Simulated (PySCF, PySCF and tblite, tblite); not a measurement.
# C3H4BF3: a path driven as a shift of bonds, and NMR exchange

Aim: the barrier and rate of a shift of bonds in C3H4BF3 (`C=C(F)CB(F)F`), and what it does to NMR lines.

Programs: PySCF 2.14.0 with density-fitted response routines of our own, and tblite 0.8.0. All values are computed, except where a source is named. Atoms count from 0 throughout.

### Step 1. The starting structure

11 atoms, charge 0, multiplicity 1; geometry from: force field or distance geometry start.

Bonds of the start (Å): B4–F5 1.44, B4–F6 1.46, C0–C1 1.32, C0–H7 1.09, C0–H8 1.08, C1–C3 1.50, C1–F2 1.37, C3–B4 1.58, C3–H10 1.11, C3–H9 1.12.

### Step 2. GFN2-xTB relaxation, start minimum

What the job is given:

```
{"job": {"xc": "GFN2-xTB", "basis": "xTB", "kind": "relax"}, "charge": 0, "multiplicity": 1}
C     -1.668700     0.389900     0.093900
C     -0.585000     0.046800     0.764800
F     -0.470600     0.366600     2.093600
C      0.535300    -0.716500     0.113700
B      1.438900     0.235400    -0.763100
F      2.828600     0.429900    -0.445100
F      0.879600     0.895000    -1.933700
H     -2.467000     0.944900     0.593400
H     -1.784500     0.133900    -0.953500
H      1.172300    -1.174100     0.914800
H      0.126600    -1.549400    -0.504600
```

Command:

```bash
OMP_NUM_THREADS=1 python ens_run.py task.json out
```

The driver reads the study from task.json and runs its stages one after another.

Output:

```text
step      E/eV     max force
  0    -651.28574    3.775
  1    -651.73755    2.484
  2    -651.87524    2.896
  3    -651.95028    0.785
  4    -651.97644    0.387
  5    -651.99139    0.243
  6    -651.99431    0.151
  7    -651.99890    0.159
  8    -652.00053    0.161
  9    -652.00214    0.131
 10    -652.00423    0.104
 11    -652.00539    0.090
 12    -652.00639    0.093
 13    -652.00697    0.079
 14    -652.00755    0.073
 15    -652.00813    0.060
 16    -652.00862    0.065
 17    -652.00894    0.065
 18    -652.00917    0.047
 19    -652.00938    0.041
 20    -652.00958    0.038
 21    -652.00972    0.031
 22    -652.00981    0.028
 23    -652.00991    0.029
 24    -652.01005    0.040
 25    -652.01020    0.043
 26    -652.01035    0.040
 27    -652.01050    0.047
 28    -652.01071    0.055
 29    -652.01101    0.062
 30    -652.01137    0.067
 31    -652.01169    0.053
 32    -652.01197    0.051
 33    -652.01233    0.061
 34    -652.01291    0.078
 35    -652.01373    0.098
 36    -652.01459    0.093
 37    -652.01561    0.116
 38    -652.01689    0.125
 39    -652.01856    0.120
 40    -652.02055    0.162
 41    -652.02201    0.133
 42    -652.02423    0.205
 43    -652.02631    0.157
 44    -652.02845    0.105
 45    -652.03045    0.087
 46    -652.03126    0.071
 47    -652.03155    0.075
 48    -652.03193    0.065
 49    -652.03245    0.053
 50    -652.03293    0.043
 51    -652.03326    0.040
 52    -652.03343    0.034
 53    -652.03355    0.033
 54    -652.03364    0.025
 55    -652.03372    0.022
 56    -652.03377    0.023
 57    -652.03384    0.027
 58    -652.03391    0.025
 59    -652.03397    0.018
 60    -652.03401    0.017
 61    -652.03405    0.016
 62    -652.03410    0.023
 63    -652.03416    0.022
 64    -652.03422    0.020
 65    -652.03428    0.018
 66    -652.03433    0.024
 67    -652.03439    0.026
 68    -652.03445    0.021
 69    -652.03449    0.013
 70    -652.03451    0.009
 71    -652.03451    0.010
 72    -652.03452    0.009
 73    -652.03453    0.010
 74    -652.03456    0.015
 75    -652.03459    0.016
 76    -652.03463    0.018
 77    -652.03466    0.018
 78    -652.03469    0.019
 79    -652.03474    0.028
 80    -652.03482    0.032
 81    -652.03489    0.029
 82    -652.03496    0.022
 83    -652.03502    0.018
 84    -652.03510    0.023
 85    -652.03523    0.042
 86    -652.03542    0.063
 87    -652.03567    0.065
 88    -652.03593    0.054
 89    -652.03563    0.185
 90    -652.03624    0.032
 91    -652.03635    0.023
 92    -652.03662    0.056
 93    -652.03674    0.059
 94    -652.03690    0.025
 95    -652.03700    0.066
 96    -652.03709    0.033
 97    -652.03718    0.044
 98    -652.03724    0.018
 99    -652.03730    0.038
100    -652.03732    0.018
101    -652.03735    0.013
102    -652.03738    0.026
103    -652.03739    0.012
104    -652.03740    0.006
105    -652.03740    0.004
106    -652.03741    0.004
107    -652.03741    0.003
```

The energy fell by 0.752 eV, and the atoms moved 0.48 Å (root mean square).

### Step 3. Relaxed scan, to the middle

What the job is given:

```
{"job": {"xc": "GFN2-xTB", "basis": "xTB", "coordinate": [["d", [4, 3], 1], ["d", [4, 0], -1]], "kind": "drive"}, "charge": 0, "multiplicity": 1}
C     -1.862239     0.202675     0.157062
C     -0.621559     0.155199     0.599443
F     -0.269092     0.903189     1.672641
C      0.529213    -0.639201     0.063544
B      1.622832     0.246891    -0.673661
F      2.885252    -0.114519    -0.740908
F      1.345690     1.366556    -1.300035
H     -2.596801     0.827034     0.631567
H     -2.169687    -0.378910    -0.690109
H      0.998811    -1.181479     0.888398
H      0.143004    -1.384763    -0.633904
```

Output:

```text
point  coordinate     E/eV
  0     -1.846     -652.02875
  1     -1.693     -652.01181
  2     -1.543     -651.99356
  3     -1.408     -651.94562
  4     -1.275     -651.84709
  5     -1.143     -651.69397
  6     -0.960     -651.81885
  7     -0.821     -651.69524
  8     -0.683     -651.52526
  9     -0.517     -651.32631
 10     -0.357     -651.15319
 11     -0.185     -651.00673
 12      0.000     -650.94633
```

The highest point is number 12, 25.0 kcal/mol above the first.

### Step 4. Relaxed scan, from the middle, back

What the job is given:

```
{"job": {"xc": "GFN2-xTB", "basis": "xTB", "coordinate": [["d", [4, 3], 1], ["d", [4, 0], -1]], "kind": "drive"}, "charge": 0, "multiplicity": 1}
C     -1.080940     0.605423    -0.212054
C     -0.441842    -0.187677     0.767408
F     -0.372905     0.281983     2.006551
C      0.571182    -1.069192     0.329448
B      0.648606     0.443387    -0.610466
F      1.477042     1.401770    -0.158493
F      0.779597     0.146565    -1.923904
H     -1.593018     1.488781     0.140369
H     -1.567979     0.117191    -1.041927
H      1.269846    -1.413150     1.077621
H      0.335163    -1.807356    -0.421027
```

Output:

```text
point  coordinate     E/eV
  0     -0.187     -651.00885
  1     -0.363     -651.15850
  2     -0.525     -651.33528
  3     -0.692     -651.53662
  4     -0.833     -651.70450
  5     -0.974     -651.82968
  6     -1.117     -651.91499
  7     -1.262     -651.96538
```

### Step 5. Relaxed scan, from the middle, on

job is that of step 4.

Output:

```text
point  coordinate     E/eV
  0      0.188     -651.00931
  1      0.364     -651.15908
  2      0.525     -651.33530
  3      0.692     -651.53633
  4      0.833     -651.70401
  5      0.975     -651.82905
  6      1.117     -651.91423
  7      1.262     -651.96479
```

### Step 6. Nudged elastic band, leg 1

What the job is given:

```
{"job": {"xc": "GFN2-xTB", "basis": "xTB", "kind": "neb"}, "charge": 0, "multiplicity": 1}
C     -1.436897     0.871543     0.271790
C     -0.634970    -0.047053     0.771385
F     -0.831887    -0.469143     2.046847
C      0.503547    -0.767615     0.115238
B      1.295340     0.002075    -1.014061
F      1.179814     1.283799    -1.278217
F      2.175215    -0.621890    -1.768783
H     -2.230135     1.292289     0.862572
H     -1.309689     1.230237    -0.730395
H      1.213822    -1.047243     0.901921
H      0.138745    -1.722958    -0.278674
```

Output:

```text
image   E - E0 / eV
  0       0.0000
  1       0.0136
  2       1.1426
  3      12.8552
  4       5.1272
  5       0.0656
  6       0.0000
```

The run did not converge, so its numbers are no properties of the molecule.

### Step 7. Saddle search, leg 1

What the job is given:

```
{"job": {"xc": "GFN2-xTB", "basis": "xTB", "kind": "saddle"}, "charge": 0, "multiplicity": 1}
C     -1.083190     0.604721    -0.207829
C     -0.444092    -0.188379     0.771633
F     -0.375156     0.281281     2.010776
C      0.568932    -1.069895     0.333673
B      0.646356     0.442684    -0.606241
F      1.474792     1.401068    -0.154268
F      0.777346     0.145863    -1.919679
H     -1.595269     1.488079     0.144594
H     -1.570229     0.116489    -1.037702
H      1.267596    -1.413853     1.081846
H      0.332913    -1.808058    -0.416802
```

Output:

```text
step      E/eV     max force
  0    -650.94633   0.0139
  1    -650.94645   0.0000
lowest wavenumbers (cm-1): -443.8 137.5 223.2 278.2 340.6 385.3
```

Point group Cs; 1 imaginary mode, 444i cm⁻¹, carried by B4, C3, C0. It was not shown to link both ends.

### Step 8. DFT refinement, start: B3LYP-D3(BJ)/def2-SVP

What the job is given:

```
{"job": {"xc": "B3LYP", "basis": "def2-SVP", "kind": "refine"}, "charge": 0, "multiplicity": 1}
C     -1.436897     0.871543     0.271790
C     -0.634970    -0.047053     0.771385
F     -0.831887    -0.469143     2.046847
C      0.503547    -0.767615     0.115238
B      1.295340     0.002075    -1.014061
F      1.179814     1.283799    -1.278217
F      2.175215    -0.621890    -1.768783
H     -2.230135     1.292289     0.862572
H     -1.309689     1.230237    -0.730395
H      1.213822    -1.047243     0.901921
H      0.138745    -1.722958    -0.278674
```

Output:

```text
step      E/eV     max force
  0    -11997.30018   0.8544
  1    -11997.34826   0.2701
  2    -11997.35355   0.3447
  3    -11997.35013   0.4074
  4    -11997.35841   0.1550
  5    -11997.36243   0.1257
  6    -11997.35099   0.8332
  7    -11997.36505   0.0523
  8    -11997.36738   0.0405
  9    -11997.36971   0.0675
 10    -11997.37085   0.1224
 11    -11997.37122   0.0929
 12    -11997.37145   0.0501
 13    -11997.37150   0.0337
 14    -11997.37152   0.0224
 15    -11997.37152   0.0126
```

Wall time 1.7 min (1 thread of Arm Neoverse V2, shared host); peak memory 0.57 GiB.

Relaxing gained 0.071 eV and moved the atoms by 0.27 Å on average (rms).

**DFT refinement, saddle of leg 1: B3LYP-D3(BJ)/def2-SVP**

What the job is given:

```
{"job": {"xc": "B3LYP", "basis": "def2-SVP", "kind": "refine"}, "charge": 0, "multiplicity": 1}
C     -1.083338     0.603327    -0.207903
C     -0.442257    -0.186740     0.772023
F     -0.369631     0.285033     2.009945
C      0.568244    -1.070936     0.333256
B      0.647068     0.443102    -0.603988
F      1.472576     1.403711    -0.151399
F      0.777957     0.147608    -1.917579
H     -1.597074     1.486612     0.141321
H     -1.567011     0.112271    -1.037912
H      1.267371    -1.417157     1.079864
H      0.326094    -1.806831    -0.417630
```

Output:

```text
step      E/eV     max force
  0    -11995.99507   0.6609
  1    -11996.05243   0.1870
  2    -11996.05399   0.0843
  3    -11996.05426   0.0185
  4    -11996.05429   0.0063
```

Wall time 31 s (1 thread of Arm Neoverse V2, shared host); peak memory 0.55 GiB.

Relaxing gained 0.059 eV and moved the atoms by 0.04 Å on average (rms).

### Step 9. Shieldings, start: PBE0/pcSseg-1

What the job is given:

```
{"job": {"kind": "nmr", "xc": "PBE0", "basis": "pcSseg-1", "pop": false}, "charge": 0, "multiplicity": 1}
C     -1.386256     0.970607     0.347376
C     -0.690664    -0.096331     0.734925
F     -1.098589    -0.792144     1.819650
C      0.537270    -0.712378     0.144019
B      1.243619    -0.057374    -1.092537
F      0.964026     1.144625    -1.569697
F      2.211311    -0.718171    -1.707077
H     -2.273956     1.272614     0.905364
H     -1.077511     1.551855    -0.518718
H      1.307456    -0.788977     0.938426
H      0.326200    -1.770288    -0.102108
```

Output:

```text
coarse grid: 10088 points
cycle   1  E = -440.5607207693  dE =  8.204e-01  |g| = 7.614e-01  |ddm| = 2.916e+00
cycle   2  E = -440.4730129585  dE =  8.771e-02  |g| = 1.081e+00  |ddm| = 1.011e+00
cycle   3  E = -440.6583260228  dE = -1.853e-01  |g| = 9.419e-02  |ddm| = 6.194e-01
cycle   4  E = -440.6602822574  dE = -1.956e-03  |g| = 3.643e-02  |ddm| = 1.009e-01
cycle   5  E = -440.6605697595  dE = -2.875e-04  |g| = 1.318e-02  |ddm| = 3.154e-02
cycle   6  E = -440.6606062349  dE = -3.648e-05  |g| = 2.980e-03  |ddm| = 1.110e-02
cycle   7  E = -440.6606082072  dE = -1.972e-06  |g| = 7.074e-04  |ddm| = 2.429e-03
final grid: 101136 points
cycle   8  E = -440.7156524315  dE = -5.277e-05  |g| = 7.651e-03  |ddm| = 1.895e-02
cycle   9  E = -440.7156454064  dE =  7.025e-06  |g| = 1.022e-02  |ddm| = 1.122e-02
cycle  10  E = -440.7156637349  dE = -1.833e-05  |g| = 1.098e-03  |ddm| = 6.532e-03
cycle  11  E = -440.7156639242  dE = -1.892e-07  |g| = 1.837e-04  |ddm| = 8.411e-04
cycle  12  E = -440.7156639287  dE = -4.488e-09  |g| = 8.319e-05  |ddm| = 1.537e-04
cycle  13  E = -440.7156639301  dE = -1.423e-09  |g| = 2.268e-05  |ddm| = 6.785e-05
cycle  14  E = -440.7156639302  dE = -1.154e-10  |g| = 6.357e-06  |ddm| = 1.965e-05
converged SCF energy = -440.7156639302

GIAO shielding tensors (ppm)
atom      isotropic    diamagn.    paramagn.     s11        s22        s33       span
  0 C       85.636     258.597    -172.961    -15.689    113.534    159.063    174.752
  1 C       15.028     251.711    -236.683    -93.027     67.952     70.159    163.186
  2 F      248.117     475.725    -227.608    152.002    273.133    319.217    167.214
  3 C      166.408     255.884     -89.475    153.422    154.830    190.973     37.551
  4 B       72.260     193.128    -120.868     48.505     80.933     87.341     38.836
  5 F      239.698     470.154    -230.456     55.952    288.492    374.651    318.700
  6 F      236.817     466.455    -229.639     60.129    293.540    356.781    296.652
  7 H       26.235      28.825      -2.590     23.669     24.502     30.534      6.865
  8 H       26.090      31.944      -5.855     23.276     25.287     29.707      6.431
  9 H       29.246      29.555      -0.309     25.153     28.406     34.178      9.025
 10 H       29.189      29.818      -0.628     24.878     28.566     34.124      9.245
```

Run time: 8.7 s. Hardware: 1 thread of Arm Neoverse V2, shared host; peak memory 0.65 GiB.

In short: HOMO -7.55 eV, LUMO -0.08 eV; dipole 0.31 D.

### Step 10. Shieldings, saddle of leg 1: PBE0/pcSseg-1

What the job is given:

```
{"job": {"kind": "nmr", "xc": "PBE0", "basis": "pcSseg-1", "pop": false}, "charge": 0, "multiplicity": 1}
C     -1.113276     0.591681    -0.201469
C     -0.442245    -0.189734     0.762025
F     -0.304611     0.335916     1.967210
C      0.552612    -1.097718     0.344921
B      0.643760     0.442501    -0.597850
F      1.454658     1.401369    -0.086343
F      0.776230     0.147750    -1.919443
H     -1.601806     1.502541     0.149705
H     -1.556171     0.086278    -1.061977
H      1.280926    -1.415252     1.093448
H      0.309923    -1.805333    -0.450227
```

Output:

```text
coarse grid: 10088 points
cycle   1  E = -440.5024903002  dE =  1.043e+00  |g| = 8.152e-01  |ddm| = 2.941e+00
cycle   2  E = -440.3892789494  dE =  1.132e-01  |g| = 1.203e+00  |ddm| = 1.289e+00
cycle   3  E = -440.6162952532  dE = -2.270e-01  |g| = 7.956e-02  |ddm| = 7.839e-01
cycle   4  E = -440.6175011337  dE = -1.206e-03  |g| = 3.543e-02  |ddm| = 7.631e-02
cycle   5  E = -440.6177595358  dE = -2.584e-04  |g| = 9.937e-03  |ddm| = 2.782e-02
cycle   6  E = -440.6177756461  dE = -1.611e-05  |g| = 2.267e-03  |ddm| = 8.863e-03
cycle   7  E = -440.6177765150  dE = -8.688e-07  |g| = 3.411e-04  |ddm| = 1.661e-03
final grid: 101136 points
cycle   8  E = -440.6701501593  dE = -4.656e-05  |g| = 5.637e-03  |ddm| = 2.043e-02
cycle   9  E = -440.6701477281  dE =  2.431e-06  |g| = 6.883e-03  |ddm| = 8.724e-03
cycle  10  E = -440.6701569883  dE = -9.260e-06  |g| = 1.114e-03  |ddm| = 4.683e-03
cycle  11  E = -440.6701571617  dE = -1.735e-07  |g| = 1.726e-04  |ddm| = 7.776e-04
cycle  12  E = -440.6701571661  dE = -4.389e-09  |g| = 4.554e-05  |ddm| = 1.291e-04
cycle  13  E = -440.6701571664  dE = -3.142e-10  |g| = 1.494e-05  |ddm| = 3.259e-05
converged SCF energy = -440.6701571664

GIAO shielding tensors (ppm)
atom      isotropic    diamagn.    paramagn.     s11        s22        s33       span
  0 C      126.636     261.369    -134.733     78.849    144.106    156.954     78.105
  1 C      -14.603     254.202    -268.805   -134.700     14.498     76.392    211.092
  2 F      180.694     474.379    -293.684     30.249    180.407    331.426    301.177
  3 C      126.440     261.398    -134.958     78.350    143.993    156.977     78.627
  4 B      112.686     190.049     -77.363     85.941     91.415    160.701     74.759
  5 F      373.577     468.073     -94.496    327.561    334.154    459.018    131.457
  6 F      384.154     467.492     -83.339    276.518    323.225    552.718    276.201
  7 H       28.058      30.446      -2.387     25.164     26.071     32.941      7.776
  8 H       27.677      31.403      -3.726     25.016     26.603     31.412      6.396
  9 H       28.055      30.456      -2.401     25.173     26.056     32.934      7.761
 10 H       27.667      31.402      -3.736     25.015     26.583     31.402      6.386
```

It took 12 s on 1 thread of Arm Neoverse V2, shared host; peak memory 0.7 GiB.

This run: HOMO -7.63 eV, LUMO -1.46 eV; dipole 3.06 D.

The fields below are evaluated on a grid from the run's orbitals.

Frontier orbitals at PBE0/pcSseg-1, with the share of their density that lies nearest to each atom:

```csv
orbital,energy (eV),lies on
HOMO,-7.63,"C0, C3 about 25 % each; B4 13 %; F5, F6 about 9 % each"
LUMO,-1.46,"C1 44 %; C0, C3 about 10 % each; B4 8 %"
```

ELF in a plane through or near 4 of the atoms.

Ten even steps from '0' (0.00) to '9' (1.00):
```
0000000000000000000000000000
0000000000000000000000000000
0000000000000000000000000000
0000000000001221000000000000
0000000000135765310000000000
0000000000268888620000000000
0000014520036776300144100000
0000199997113553117999910000
0000399999556226559999930000
0000299998567667658999920000
0000024666898448986664200000
0000000235776116775320000000
0000000011123443211100000000
0000000000147667410000000000
0000000000368448630000000000
0000000000246776420000000000
0000000000012332100000000000
0000000000000000000000000000
0000000000000000000000000000
0000000000000000000000000000
```
The map spans 9.4 Å across and 9.3 Å up, centred on the molecule. Atoms in the plane (x, y in Å): F2 (0.0, 2.0), F6 (0.0, -2.1), H7 (2.1, 0.6), H9 (-2.1, 0.6).

On the surface of density 0.002 e/bohr³ the electrostatic potential runs from -1.24 V near F5 to 1.38 V near H10.

### Step 11. Barriers, rates and exchange

What the job is given:

```
{"job": {"smiles": "C=C(F)CB(F)F", "charge": 0, "mult": 1, "motion": "shift", "what": "1,3-shift of an allyl metalloid", "atoms": [4, 3, 0], "drives": [{"terms": [["d", [4, 3], 1], ["d", [4, 0], -1]], "neg": true, "n": 14}], "study": "path", "level": {"kind": "nmr", "xc": "PBE0", "basis": "pcSseg-1"}, "fields": [100, 360, 600], "first": 4, "seed": 499, "refine": {"xc": "B3LYP", "basis": "def2-SVP"}, "kind": "path"}, "charge": 0, "multiplicity": 1}
C     -1.436897     0.871543     0.271790
C     -0.634970    -0.047053     0.771385
F     -0.831887    -0.469143     2.046847
C      0.503547    -0.767615     0.115238
B      1.295340     0.002075    -1.014061
F      1.179814     1.283799    -1.278217
F      2.175215    -0.621890    -1.768783
H     -2.230135     1.292289     0.862572
H     -1.309689     1.230237    -0.730395
H      1.213822    -1.047243     0.901921
H      0.138745    -1.722958    -0.278674
```

Output:

```text
stationary points (kcal/mol above the start)
  n  kind          group   xTB      DFT    lowest mode
  0  minimum      C1       0.00     0.00      15.8
  1  saddle       Cs      24.43    28.51    -443.8
  2  minimum      C1       0.00     0.00      19.0

GFN2-xTB energies: T/K, barrier G, reaction G (kcal/mol), k forward, k back (1/s)
 150.00    24.47     0.03   6.86e-24   7.54e-24
 200.00    24.75     0.04   3.77e-15   4.13e-15
 250.00    25.03     0.04   6.92e-10   7.57e-10
 298.15    25.29     0.05    1.8e-06   1.96e-06
 350.00    25.57     0.06   0.000783   0.000855
 400.00    25.84     0.07     0.0632     0.0689
 500.00    26.37     0.09         31       33.8

B3LYP-D3(BJ)/def2-SVP energies: T/K, barrier G, reaction G (kcal/mol), k forward, k back (1/s)
 150.00    30.42     0.03    1.5e-32   1.64e-32
 200.00    30.69     0.04   1.21e-21   1.32e-21
 250.00    30.97     0.04    4.4e-15   4.81e-15
 298.15    31.24     0.05    7.9e-11   8.62e-11
 350.00    31.52     0.06   1.52e-07   1.66e-07
 400.00    31.79     0.07   3.57e-05   3.89e-05
 500.00    32.32     0.08     0.0781     0.0851

PBE0/pcSseg-1 + D3(BJ) energies: T/K, barrier G, reaction G (kcal/mol), k forward, k back (1/s)
 150.00    28.55     0.03   7.87e-30   8.63e-30
 200.00    28.83     0.04   1.32e-19   1.45e-19
 250.00    29.10     0.04   1.89e-13   2.06e-13
 298.15    29.37     0.05   1.84e-09   2.01e-09
 350.00    29.65     0.06   2.23e-06   2.43e-06
 400.00    29.92     0.07   0.000374   0.000408
 500.00    30.45     0.08      0.512      0.557
```

Barriers by level (kcal/mol; entropies in cal/(mol K)). Zero-point and thermal terms come from xTB in every row. ΔG‡ leaves symmetry out; the rate counts one path; effective ΔG‡, where given, is the barrier that would give that rate by Eyring's equation alone:

```csv
level,ΔE‡,with zero-point,ΔH‡,ΔS‡,ΔG‡ (298 K),ΔE of reaction,k at 298 K (1/s),effective ΔG‡
GFN2-xTB,24.43,23.82,23.08,-7.4,25.29,0.00,1.8e-06,25.29
B3LYP-D3(BJ)/def2-SVP,30.38,29.76,29.02,-7.4,31.24,0.00,7.9e-11,31.24
PBE0/pcSseg-1 + D3(BJ),28.51,27.90,27.15,-7.4,29.37,0.00,1.8e-09,29.37
```

Sites that the driver pairs across this motion, and where their lines would merge (no couplings; faster rotations or exchange between molecules can average them sooner):

```
nucleus  sites: shielding (ppm)  proton frequency (MHz)  spread (Hz)  coalescence (K)  lines at 298 K
    13C     C0: 85.6; C3: 166.4                     100         2032              725               2
    13C     C0: 85.6; C3: 166.4                     360         7313              773               2
    13C     C0: 85.6; C3: 166.4                     600        12189              794               2
     1H   H8: 26.09; H10: 29.19                     100          310              664               2
     1H   H8: 26.09; H10: 29.19                     360         1116              704               2
     1H   H8: 26.09; H10: 29.19                     600         1860              722               2
     1H    H7: 26.23; H9: 29.25                     100          301              663               2
     1H    H7: 26.23; H9: 29.25                     360         1084              703               2
     1H    H7: 26.23; H9: 29.25                     600         1806              721               2
```

(Continued in part 2 of 2.)
